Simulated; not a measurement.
# GaC: one candidate of a structure search, part 2 of 3

The task: take a trial cell of GaC to zero force and stress.

DFT PBE, scalar-relativistic, plane waves, PAW. Earlier steps stand in the parts before.

## 4. A loose first relaxation

Contents of input.yaml:

```yaml
crystal:
  lattice:
    - [2.87871993, 0.0, 0.0]
    - [-1.43935997, 2.49304459, 0.0]
    - [0.0, 0.0, 10.73826896]
  atoms:
    - { symbol: Ga, position: [0.0, 0.0, 0.0] }
    - { symbol: Ga, position: [0.0, 0.0, 0.37087821] }
    - { symbol: Ga, position: [0.0, 0.0, 0.62912179] }
    - { symbol: C, position: [0.0, 0.0, 0.18543911] }
    - { symbol: C, position: [0.66666667, 0.33333333, 0.5] }
    - { symbol: C, position: [0.0, 0.0, 0.81456089] }
basis:
  ecutwfc: 420
kpoints:
  mp_grid: { grid: [6, 6, 2] }
hamiltonian:
  xc: pbe
scf:
  occupations: { method: gaussian, width: 0.1 }
  lower_state_search: "off"
output:
  forces: true
  stress: true
  eigenvalues: true
relax:
  adjacent_minimum: "off"
  f_tol: 0.04
  max_steps: 70
  cell: { stress_tol: 0.4 }
```

Command:

```sh
$ dft run input.yaml --threads 1 --pin off --max-ram 2560MiB --backend cpu --events-out ev --progress --plain --runs-dir out
```

Log:

```text
Warning: RAYON_NUM_THREADS=1 ignored (pool sized by the plan → 1); use --threads N
Engine: dft, x86_64-unknown-linux-gnu
Pseudopotentials: kind: paw
Pseudopotential: Ga, paw, valence charge 13, recommended cutoff 420 eV (normal), Ga.paw
Pseudopotential: C, paw, valence charge 4, recommended cutoff 420 eV (normal), C.paw
Functional definition: PBE
  parameter kappa = 0.804
  parameter beta = 0.06672455060314922
  exchange = pbe_x(kappa = kappa, mu = beta*pi^2/3)
  correlation = pbe_c(beta = beta)
Crystal: 6 atoms, lattice volume = 77.066 Å³
Basis set: ecut = 420 eV, 1487 PW (Γ), exchange–correlation on 40×40×144 points (8 copies of the dense FFT grid, shifted against one another)
Bands: 32, of which v1, the nominal top of the filled ones, is band 26 counted from 1 (25 counted from 0)
Symmetry: 12 space group operations
Space group: P-6m2 (ITA 187), of the structure as read, at distance tolerance 4.3e-5 Å
k-points: 14 of 72 (time reversal used)
Non-local potential: Ga, projectors of the file, l = 0: 2, l = 1: 2, l = 2: 3, l = 3: 1
Non-local potential: C, projectors of the file, l = 0: 2, l = 1: 2, l = 2: 1
PAW form: soft (Blöchl's): semilocal exchange-correlation on the pseudo side does not see the compensation charge
PAW one-centre angular grid: Ga, 590 points (default); XC on 64 Gauss nodes
PAW one-centre angular grid: C, 110 points (default); XC on 64 Gauss nodes
Initial density: superposition of atomic densities (neutral atoms: chi_scale 0, normalization atom), corrected by the library's trained network
Initial wavefunctions: pseudopotential atomic-orbital guess
Functional: x = pbe(κ = 0.804, μ = 0.2195149727645171), c = pbe(β = 0.06672455060314922)
SCF iter   1: F=—  HF=-12090.534796 eV  |F-HF|=—  |Δ(HF+E_count)|=         —  Δρ=3.07e-3  dr2=1.27e-2  ethr=1.77e-3  ⟨swp⟩=5.6  Hψ=1688  notcnv=0
preconditioner: auto → Kerker (q_TF=auto, 2.547 Å⁻¹)  [metal: Δε(μ)=0.070 eV  Ē_g=14.003 eV  σ=0.100 eV  W_gap=0.38  n_scr=14 (ndim 8)  ℏωp=30.2 eV  f_vac=0.000  D(μ)=5.35/eV (n_scr^D=66)]
SCF iter   2: F=—  HF=-12090.534457 eV  |F-HF|=—  |Δ(HF+E_count)|=   3.39e-4  Δρ=1.85e-3  dr2=6.33e-3  ethr=2.49e-5  ⟨swp⟩=1.6  Hψ=588  notcnv=0
SCF iter   3: F=—  HF=-12090.534313 eV  |F-HF|=—  |Δ(HF+E_count)|=   1.44e-4  Δρ=5.08e-4  dr2=4.89e-4  ethr=1.24e-5  ⟨swp⟩=2.0  Hψ=513  notcnv=0
SCF iter   4: F=—  HF=-12090.534279 eV  |F-HF|=—  |Δ(HF+E_count)|=   3.39e-5  Δρ=2.59e-4  dr2=1.54e-4  ethr=9.60e-7  ⟨swp⟩=2.0  Hψ=662  notcnv=0
SCF iter   5: F=—  HF=-12090.534238 eV  |F-HF|=—  |Δ(HF+E_count)|=   4.05e-5  Δρ=8.44e-5  dr2=8.02e-6  ethr=3.02e-7  ⟨swp⟩=2.0  Hψ=685  notcnv=0
SCF iter   6: F=—  HF=-12090.534248 eV  |F-HF|=—  |Δ(HF+E_count)|=   9.54e-6  Δρ=2.87e-5  dr2=5.35e-7  ethr=1.57e-8  ⟨swp⟩=2.4  Hψ=622  notcnv=0
SCF iter   7: F=-12090.534248 eV  HF=-12090.534248 eV  |F-HF|=5.14e-8  |Δ(HF+E_count)|=   3.92e-7  Δρ=7.90e-6  dr2=5.86e-8  ethr=1.96e-10  ⟨swp⟩=7.2  Hψ=1800  notcnv=0
SCF 1 converged in 7 iterations: F = -12090.534248 eV  dr2 = 5.86e-8
relax step   1: F+E_penalty+E_count = -12090.53424832 eV  Δ(F+E_penalty+E_count) = +0.000e0 eV  max|allowed force component| = 9.982e-1 eV/Å  Δτ_max = 0.0000 Å  P = -0.199 GPa  Ω = 77.066 Å³  (7 SCF iters, dr2 threshold 1.00e-7 eV, accepted)
Crystal: 6 atoms, lattice volume = 81.803 Å³
Basis set: ecut = 420 eV, 1547 PW (Γ), exchange–correlation on 40×40×144 points (8 copies of the dense FFT grid, shifted against one another)
Initial density: handed on by an earlier stage of this run
Initial wavefunctions: those handed on with the density
iter 1 solved again at ethr=1.42e-3 eV; its pass at ethr=3.10e-3 eV (dr2=7.24e-1 eV) is discarded
SCF iter   1: F=—  HF=-12091.319509 eV  |F-HF|=—  |Δ(HF+E_count)|=         —  Δρ=1.73e-2  dr2=7.24e-1  ethr=1.42e-3  ⟨swp⟩=1.0  Hψ=2862  notcnv=0
preconditioner: auto → Kerker (q_TF=auto, 2.522 Å⁻¹)  [metal: Δε(μ)=0.046 eV  Ē_g=14.014 eV  σ=0.100 eV  W_gap=0.24  n_scr=26 (ndim 8)  ℏωp=29.3 eV  f_vac=0.000  D(μ)=4.56/eV (n_scr^D=52)]
SCF iter   2: F=—  HF=-12091.257164 eV  |F-HF|=—  |Δ(HF+E_count)|=   6.23e-2  Δρ=8.37e-3  dr2=2.42e-1  ethr=1.42e-3  ⟨swp⟩=2.0  Hψ=518  notcnv=0
preconditioner: auto → Resta (q_TF=auto, 2.522 Å⁻¹)  ε∞=5.3  [insulator: Δε(μ)=0.125 eV  Ē_g=14.060 eV  σ=0.100 eV  W_gap=0.55  n_scr=26 (ndim 8)  ℏωp=29.3 eV  f_vac=0.000  D(μ)=5.63/eV (n_scr^D=64)  ε∞_Penn≈5.3]
SCF iter   3: F=—  HF=-12091.261238 eV  |F-HF|=—  |Δ(HF+E_count)|=   4.07e-3  Δρ=1.05e-2  dr2=4.63e-1  ethr=4.75e-4  ⟨swp⟩=2.4  Hψ=880  notcnv=0  defer=4
SCF iter   4: F=—  HF=-12091.245664 eV  |F-HF|=—  |Δ(HF+E_count)|=   1.56e-2  Δρ=5.84e-3  dr2=1.55e-1  ethr=4.75e-4  ⟨swp⟩=1.0  Hψ=514  notcnv=0  defer=4
SCF iter   5: F=—  HF=-12091.239257 eV  |F-HF|=—  |Δ(HF+E_count)|=   6.41e-3  Δρ=7.50e-4  dr2=7.91e-4  ethr=3.04e-4  ⟨swp⟩=1.0  Hψ=431  notcnv=0  defer=4
SCF iter   6: F=—  HF=-12091.239043 eV  |F-HF|=—  |Δ(HF+E_count)|=   2.14e-4  Δρ=2.78e-4  dr2=1.75e-4  ethr=1.55e-6  ⟨swp⟩=2.0  Hψ=780  notcnv=0  defer=4
SCF iter   7: F=—  HF=-12091.239053 eV  |F-HF|=—  |Δ(HF+E_count)|=   9.55e-6  Δρ=2.60e-4  dr2=2.98e-4  ethr=3.44e-7  ⟨swp⟩=1.0  Hψ=431  notcnv=0  defer=4
SCF iter   8: F=-12091.239041 eV  HF=-12091.239041 eV  |F-HF|=2.51e-7  |Δ(HF+E_count)|=   1.17e-5  Δρ=2.41e-5  dr2=4.87e-7  ethr=1.18e-9  ⟨swp⟩=9.1  Hψ=2716  notcnv=0
SCF 2 converged in 8 iterations: F = -12091.239041 eV  dr2 = 4.87e-7
relax step   2: F+E_penalty+E_count = -12091.23904117 eV  Δ(F+E_penalty+E_count) = -7.048e-1 eV  max|allowed force component| = 5.164e-1 eV/Å  Δτ_max = 0.0875 Å  P = -3.258 GPa  Ω = 81.803 Å³  energy of the carried Pulay correction = -7.468e-3 eV  (8 SCF iters, dr2 threshold 6.00e-7 eV, accepted)
Crystal: 6 atoms, lattice volume = 80.652 Å³
Basis set: ecut = 420 eV, 1593 PW (Γ), exchange–correlation on 40×40×144 points (8 copies of the dense FFT grid, shifted against one another)
iter 1 solved again at ethr=1.20e-3 eV; its pass at ethr=3.10e-3 eV (dr2=6.11e-1 eV) is discarded
SCF iter   1: F=—  HF=-12091.814814 eV  |F-HF|=—  |Δ(HF+E_count)|=         —  Δρ=2.06e-2  dr2=6.09e-1  ethr=1.20e-3  ⟨swp⟩=1.5  Hψ=2893  notcnv=0
preconditioner: auto → Resta (q_TF=auto, 2.528 Å⁻¹)  ε∞=5.2  [insulator: Δε(μ)=0.111 eV  Ē_g=14.358 eV  σ=0.100 eV  W_gap=0.51  n_scr=24 (ndim 8)  ℏωp=29.5 eV  f_vac=0.000  D(μ)=3.15/eV (n_scr^D=26)  ε∞_Penn≈5.2]
SCF iter   2: F=—  HF=-12091.697802 eV  |F-HF|=—  |Δ(HF+E_count)|=   1.17e-1  Δρ=8.64e-3  dr2=1.06e-1  ethr=1.19e-3  ⟨swp⟩=3.0  Hψ=650  notcnv=0
preconditioner: auto → Kerker (q_TF=auto, 2.528 Å⁻¹)  [metal: Δε(μ)=0.040 eV  Ē_g=14.463 eV  σ=0.100 eV  W_gap=0.21  n_scr=24 (ndim 8)  ℏωp=29.5 eV  f_vac=0.000  D(μ)=3.56/eV (n_scr^D=38)]
SCF iter   3: F=—  HF=-12091.674851 eV  |F-HF|=—  |Δ(HF+E_count)|=   2.30e-2  Δρ=3.33e-3  dr2=6.22e-3  ethr=2.07e-4  ⟨swp⟩=2.2  Hψ=881  notcnv=0
SCF iter   4: F=—  HF=-12091.670312 eV  |F-HF|=—  |Δ(HF+E_count)|=   4.54e-3  Δρ=1.60e-3  dr2=2.37e-3  ethr=1.22e-5  ⟨swp⟩=2.0  Hψ=836  notcnv=0
SCF iter   5: F=—  HF=-12091.670239 eV  |F-HF|=—  |Δ(HF+E_count)|=   7.36e-5  Δρ=6.93e-4  dr2=4.06e-4  ethr=4.65e-6  ⟨swp⟩=2.1  Hψ=795  notcnv=0
SCF iter   6: F=—  HF=-12091.670122 eV  |F-HF|=—  |Δ(HF+E_count)|=   1.17e-4  Δρ=1.89e-4  dr2=5.83e-5  ethr=7.96e-7  ⟨swp⟩=2.9  Hψ=932  notcnv=0
SCF iter   7: F=—  HF=-12091.670132 eV  |F-HF|=—  |Δ(HF+E_count)|=   1.01e-5  Δρ=1.08e-4  dr2=9.57e-6  ethr=1.14e-7  ⟨swp⟩=2.4  Hψ=829  notcnv=0
SCF iter   8: F=—  HF=-12091.670125 eV  |F-HF|=—  |Δ(HF+E_count)|=   6.52e-6  Δρ=4.64e-5  dr2=5.71e-6  ethr=1.88e-8  ⟨swp⟩=3.4  Hψ=992  notcnv=0
SCF iter   9: F=-12091.670124 eV  HF=-12091.670124 eV  |F-HF|=4.29e-7  |Δ(HF+E_count)|=   7.77e-7  Δρ=1.10e-5  dr2=5.53e-7  ethr=1.18e-9  ⟨swp⟩=6.6  Hψ=2580  notcnv=0
SCF 3 converged in 9 iterations: F = -12091.670124 eV  dr2 = 5.53e-7
relax step   3: F+E_penalty+E_count = -12091.67012392 eV  Δ(F+E_penalty+E_count) = -4.311e-1 eV  max|allowed force component| = 5.855e-1 eV/Å  Δτ_max = 0.0473 Å  P = +2.522 GPa  Ω = 80.652 Å³  energy of the carried Pulay correction = -5.694e-3 eV  (9 SCF iters, dr2 threshold 6.00e-7 eV, accepted)
[... 16 lines left out ...]
relax step   4: F+E_penalty+E_count = -12091.50999843 eV  Δ(F+E_penalty+E_count) = +1.601e-1 eV  max|allowed force component| = 1.643e0 eV/Å  Δτ_max = 0.0465 Å  P = +4.371 GPa  Ω = 85.079 Å³  energy of the carried Pulay correction = -1.238e-2 eV  (12 SCF iters, dr2 threshold 6.00e-7 eV, rejected (line search))
[... 16 lines left out ...]
relax step   5: F+E_penalty+E_count = -12091.74404618 eV  Δ(F+E_penalty+E_count) = -7.392e-2 eV  max|allowed force component| = 3.343e-1 eV/Å  Δτ_max = 0.0186 Å  P = -0.823 GPa  Ω = 83.985 Å³  energy of the carried Pulay correction = -1.076e-2 eV  (11 SCF iters, accepted)
[... 12 lines left out ...]
relax step   6: F+E_penalty+E_count = -12091.75247831 eV  Δ(F+E_penalty+E_count) = -8.432e-3 eV  max|allowed force component| = 6.653e-2 eV/Å  Δτ_max = 0.0087 Å  P = +0.049 GPa  Ω = 84.165 Å³  energy of the carried Pulay correction = -1.103e-2 eV  (7 SCF iters, dr2 threshold 6.00e-7 eV, accepted)
[... 10 lines left out ...]
relax step   7: F+E_penalty+E_count = -12091.75297920 eV  Δ(F+E_penalty+E_count) = -5.009e-4 eV  max|allowed force component| = 1.484e-3 eV/Å  Δτ_max = 0.0022 Å  P = -0.023 GPa  Ω = 84.074 Å³  energy of the carried Pulay correction = -1.089e-2 eV  (6 SCF iters, dr2 threshold 6.00e-7 eV, accepted)
[... 12 lines left out ...]
relax step   8: F+E_penalty+E_count = -12091.79536941 eV  Δ(F+E_penalty+E_count) = -4.239e-2 eV  max|allowed force component| = 1.810e-3 eV/Å  Δτ_max = 0.0000 Å  P = +0.502 GPa  Ω = 84.074 Å³  stress off target by 8.21e-1 GPa  SCF on the basis re-selected at this cell (its energy is not comparable with the rows above)  (7 SCF iters)
[... 13 lines left out ...]
relax step   9: F+E_penalty+E_count = -12091.79641772 eV  Δ(F+E_penalty+E_count) = -1.048e-3 eV  max|allowed force component| = 6.287e-3 eV/Å  Δτ_max = 0.0007 Å  P = +0.095 GPa  Ω = 84.682 Å³  energy of the carried Pulay correction = -8.439e-4 eV  (6 SCF iters, dr2 threshold 6.00e-7 eV, accepted)
iter 1 solved again at ethr=9.62e-8 eV; its pass at ethr=3.10e-3 eV (dr2=4.91e-5 eV) is discarded
SCF iter   1: F=—  HF=-12091.796622 eV  |F-HF|=—  |Δ(HF+E_count)|=         —  Δρ=2.76e-4  dr2=1.49e-6  ethr=9.62e-8  ⟨swp⟩=3.1  Hψ=2784  notcnv=0
preconditioner: auto → Kerker (q_TF=auto, 2.507 Å⁻¹)  [metal: Δε(μ)=0.035 eV  Ē_g=14.399 eV  σ=0.100 eV  W_gap=0.19  n_scr=24 (ndim 8)  ℏωp=28.8 eV  f_vac=0.000  D(μ)=2.97/eV (n_scr^D=24)]
SCF iter   2: F=—  HF=-12091.797080 eV  |F-HF|=—  |Δ(HF+E_count)|=   4.58e-4  Δρ=1.40e-4  dr2=4.07e-7  ethr=2.92e-9  ⟨swp⟩=2.3  Hψ=656  notcnv=0
SCF iter   3: F=—  HF=-12091.797234 eV  |F-HF|=—  |Δ(HF+E_count)|=   1.54e-4  Δρ=8.93e-6  dr2=1.79e-8  ethr=7.97e-10  ⟨swp⟩=2.3  Hψ=803  notcnv=0
SCF iter   4: F=—  HF=-12091.797235 eV  |F-HF|=—  |Δ(HF+E_count)|=   4.42e-7  Δρ=2.22e-6  dr2=5.95e-9  ethr=3.50e-11  ⟨swp⟩=2.0  Hψ=772  notcnv=0
iter 5 did not close the SCF: its close was put off for the readings that it lacked (scf_convergence_deferred on its scf_iter line)
SCF iter   5: F=-12091.797235 eV  HF=-12091.797235 eV  |F-HF|=2.40e-10  |Δ(HF+E_count)|=   4.36e-9  Δρ=9.38e-7  dr2=1.60e-9  ethr=1.17e-11  ⟨swp⟩=2.0  Hψ=802  notcnv=0
SCF iter   6: F=-12091.797235 eV  HF=-12091.797235 eV  |F-HF|=8.00e-11  |Δ(HF+E_count)|=  7.29e-10  Δρ=2.72e-7  dr2=8.62e-11  ethr=3.14e-12  ⟨swp⟩=2.3  Hψ=1435  notcnv=0
SCF 10 converged in 6 iterations: F = -12091.797235 eV  dr2 = 8.62e-11
relax step  10: F+E_penalty+E_count = -12091.79723459 eV  Δ(F+E_penalty+E_count) = -8.169e-4 eV  max|allowed force component| = 6.229e-3 eV/Å  Δτ_max = 0.0000 Å  P = +0.095 GPa  Ω = 84.682 Å³  stress off target by 1.10e-1 GPa  SCF on the basis re-selected at this cell (its energy is not comparable with the rows above)  (6 SCF iters)
basis re-selected at this cell: Δ(F+E_penalty+E_count) = -8.169e-4 eV, ΔP = +0.000 GPa vs the last step (what re-selecting the basis moved, of the pressure what is left beyond the Pulay correction that the steps carried, after the strain that the cell walked since its last selection, with what the two solves' SCF thresholds leave and, on support functions, any second-order correction that the steps lacked; it is no measure of the basis error at this ecutwfc). This SCF's stress stands 1.10e-1 GPa from its target on what of the cell is left free (relax.cell.stress_tol is 4.00e-1 GPa) and its largest allowed force component is 6.23e-3 eV/Å (relax.f_tol is 4.00e-2 eV/Å): within both
SCF converged after 6 iterations
Free energy (F): -12091.797235 eV
Harris-Foulkes:  -12091.797235 eV  (|F-HF|=8.00e-11)
Internal energy: -12091.782361 eV  (E = F + TS)
E sigma→0 (E₀):  -12091.789798 eV
Entropy (-TS):   -0.014874 eV (-2.479 meV/atom)
Fermi energy:    8.194695 eV
--- Per-component energies (eV) ---
  E_band       = -155.932119
  E_kinetic    = 596.587155
  E_local      = -6618.837987  (includes V_loc(G=0)·N_el)
  E_nonlocal   = 1357.921859
  E_hartree    = 3052.637477
  E_xc         = -344.993251
  E_vxc        = -344.270849  (∫ρ·V_xc dr)
  E_paw        = -6263.164284  (= ΣΔE_a)
  E_vpaw       = -1252.607409  (= ΣTr[D̂ρ^β])
  E_aug_tail   = -0.000368  (compensation charges beyond the density's cutoff)
  E_ewald      = -3871.932962
  E_smearing   = -0.014874  (= −TS)
  E_closure    = 0.000000  (closes the sum)
  Σ components = -12091.797235   (vs F -12091.797235, Δ=0.00e0)
--- Forces (eV/Å), atoms counted from 1 ---
  atom   1  Ga     0.00000000     0.00000000    -0.00000000
  atom   2  Ga    -0.00000000     0.00000000    -0.00258612
  atom   3  Ga    -0.00000000     0.00000000     0.00258612
  atom   4  C     -0.00000000    -0.00000000     0.00622918
  atom   5  C      0.00000000    -0.00000000     0.00000000
  atom   6  C     -0.00000000    -0.00000000    -0.00622918
  max |Σ_I F_I| component: 1.80e-16 eV/Å
--- Stress (GPa, compression-positive) ---
        0.109924      -0.000000      -0.000000
        0.000000       0.109924       0.000000
       -0.000000       0.000000       0.066324
  P = ⅓ Tr σ = 0.0954 GPa (0.954 kbar)
--- Band table (eV; the first three rows and the last of 14) ---
  k-point 0: bands = ["-7.6848", "-7.3770", "-7.0740", "-7.0740", "-6.9913", "-6.9913", "-6.9304", "-6.9073", "-6.9073", "-6.9028", "-6.9028", "-6.8680", "-6.8680", "-6.6668", "-6.6668", "-5.9598", "-3.6509", "-3.4770", "0.7503", "0.7674", "5.7664", "8.2146", "8.2146", "8.7074", "9.3219", "9.3219", "9.7091", "9.7091", "12.0303", "14.3948", "14.5529", "16.2208"]
  k-point 1: bands = ["-7.6368", "-7.4456", "-7.0740", "-7.0740", "-6.9924", "-6.9924", "-6.9138", "-6.9138", "-6.9109", "-6.8943", "-6.8943", "-6.8680", "-6.8680", "-6.6677", "-6.6677", "-5.9657", "-3.9711", "-2.8669", "-0.7533", "3.0406", "4.0666", "8.2378", "8.2378", "9.2205", "9.2205", "9.7896", "9.7896", "10.2961", "11.0407", "13.9624", "15.0166", "16.4149"]
  k-point 2: bands = ["-7.6597", "-7.3681", "-7.1156", "-7.0819", "-7.0434", "-6.9863", "-6.9362", "-6.9262", "-6.9121", "-6.9098", "-6.8783", "-6.8688", "-6.8358", "-6.6842", "-6.6703", "-5.3834", "-3.2668", "-3.1254", "1.1347", "1.1378", "5.8546", "5.9597", "7.6302", "7.6595", "8.5726", "9.0877", "9.4669", "9.6219", "12.2085", "13.7825", "13.8805", "16.3180"]
  k-point 13: bands = ["-7.5495", "-7.3773", "-7.3069", "-7.0816", "-7.0250", "-7.0250", "-6.9675", "-6.9631", "-6.8721", "-6.8567", "-6.8532", "-6.8105", "-6.7824", "-6.7204", "-6.7088", "-1.5918", "-1.5476", "-1.3934", "0.6543", "2.7299", "3.1727", "4.5358", "4.7701", "5.2082", "6.0754", "6.7358", "6.9917", "8.9794", "10.3221", "10.9200", "12.2196", "14.1428"]
--- Relaxed structure (8 steps of the walk, 7 accepted, 2 SCFs on fresh bases) ---
  F+E_penalty+E_count = -12091.79723459 eV   max|allowed force component| = 6.229e-3 eV/Å   (the final SCF, on the basis selected at the relaxed cell)
  cell:  # Å, volume = 84.6820 Å³
    - [3.165737705123085, 3.174569961300533e-9, 8.251210492494741e-34]
    - [-1.5828688553108006, 2.741609272767557, -1.503228837830242e-33]
    - [3.077885997938753e-33, -4.697825996853886e-33, 9.756877852375691]
  atoms:
    - { symbol: Ga, position: [-4.4203324251139465e-17, 3.70074342231036e-17, -1.1869459682199748e-66] }
    - { symbol: Ga, position: [-4.420332425113946e-17, 3.7007434223103615e-17, 0.3789199796418253] }
    - { symbol: Ga, position: [-4.420332425113946e-17, 3.7007434223103615e-17, 0.6210800203581747] }
    - { symbol: C, position: [-4.4203324251139465e-17, 3.700743422310361e-17, 0.18518149423054092] }
    - { symbol: C, position: [0.6666666666666665, 0.3333333333333335, 0.5] }
    - { symbol: C, position: [-4.4203324251139465e-17, 3.700743422310361e-17, 0.8148185057694589] }
```

Wall time 74 s (1 thread of Intel Xeon at 2.50GHz (Skylake/Cascade Lake), shared host); peak memory 0.36 GiB.

Relaxation path:

| step | energy from step 1 (eV/cell) | largest force component (eV/Å) | pressure (GPa) | volume (Å³) |
| --- | --- | --- | --- | --- |
| 1 | 0.0000 | 0.9982 | -0.20 | 77.07 |
| 2 | -0.7048 | 0.5164 | -3.26 | 81.80 |
| 3 | -1.1359 | 0.5855 | 2.52 | 80.65 |
| 4 | -0.9757 | 1.6433 | 4.37 | 85.08 |
| 5 | -1.2098 | 0.3343 | -0.82 | 83.99 |
| 6 | -1.2182 | 0.0665 | 0.05 | 84.16 |
| 7 | -1.2187 | 0.0015 | -0.02 | 84.07 |
| 8 | -1.2611 | 0.0018 | 0.50 | 84.07 |
| 9 | -1.2622 | 0.0063 | 0.10 | 84.68 |
| 10 | -1.2630 | 0.0062 | 0.10 | 84.68 |

Step 1 is the start. Steps 8, 10 each repeat the geometry before them on a plane-wave basis chosen anew, so the energy can jump there without any move. Step 4 was tried and not accepted.

|  | before | after | change |
| --- | --- | --- | --- |
| a (Å) | 2.879 | 3.166 | +10.0 % |
| b (Å) | 2.879 | 3.166 | +10.0 % |
| c (Å) | 10.738 | 9.757 | -9.1 % |
| volume (Å³/atom) | 12.84 | 14.11 | +9.9 % |
| shortest distance (Å) | 1.991 | 1.807 | -9.3 % |
| space group (0.01 Å) | P-6m2 | P-6m2 | same |

Forces and stress were held to the start's 12 operations: a distortion of lower symmetry was not tested.

## 5. Spin check on a coarse mesh

Contents of input.yaml:

```yaml
crystal:
  lattice:
    - [3.1657377051, 0.0, 0.0]
    - [-1.5828688526, 2.7416092744, 0.0]
    - [0.0, 0.0, 9.7568778524]
  atoms:
    - { symbol: Ga, position: [0.0, 0.0, 0.0] }
    - { symbol: Ga, position: [0.0, 0.0, 0.3789199796] }
    - { symbol: Ga, position: [0.0, 0.0, 0.6210800204] }
    - { symbol: C, position: [0.0, 0.0, 0.1851814942], spin: 1.0 }
    - { symbol: C, position: [0.6666666667, 0.3333333333, 0.5], spin: 1.0 }
    - { symbol: C, position: [0.0, 0.0, 0.8148185058], spin: 1.0 }
basis:
  ecutwfc: 420
kpoints:
  mp_grid: { grid: [6, 6, 2] }
hamiltonian:
  xc: pbe
scf:
  occupations: { method: gaussian, width: 0.1 }
  lower_state_search: "off"
output:
  forces: true
  stress: true
  eigenvalues: true
  populations: true
magnetization:
  spin_polarized: true
```

Command:

```sh
$ dft run input.yaml --threads 1 --pin off --max-ram 2560MiB --backend cpu --events-out ev --progress --plain --runs-dir out
```

Log, cut to the lines that bear on the results:

```text
[...]
SCF converged after 23 iterations
Magnetization: 0.0000 μB (25.5000 up, 25.5000 down)
Absolute magnetization: 0.0000 μB (∫|ρ↑−ρ↓|, with the PAW one-centre terms)
Spin contamination: 0.0000 ħ² per cell (⟨S²⟩ above its minimum at these occupations)
[...]
       -0.000000       0.109934       0.000000
        0.000000       0.000000       0.066326
  P = ⅓ Tr σ = 0.0954 GPa (0.954 kbar)
--- Band table (eV; the first three rows and the last of 28) ---
[...]
--- Löwdin populations: 6 sites ---
  site symbol       q [e]    m [muB]
     0     Ga     12.5303    -0.0000
     1     Ga     12.4126     0.0000
     2     Ga     12.4126     0.0000
     3      C      4.3992     0.0000
     4      C      4.7131    -0.0000
     5      C      4.3992     0.0000
  spilling = 0.002609 (of n_electrons = 51.000000)
```

Wall time 31 s (1 thread of Intel Xeon at 2.50GHz (Skylake/Cascade Lake), shared host); peak memory 0.37 GiB.

By site:

```tsv
atom	Löwdin electrons
Ga1	12.53
Ga2	12.41
Ga3	12.41
C4	4.40
C5	4.71
C6	4.40
```

The same cell is solved with trial moments on C. The largest site moment that stays is 0.00 μB and the cell's total 0.00 μB. The workflow keeps spin only above 0.25 μB on a site, so the next run goes without spin.

(Part 2 of 3 ends here.)
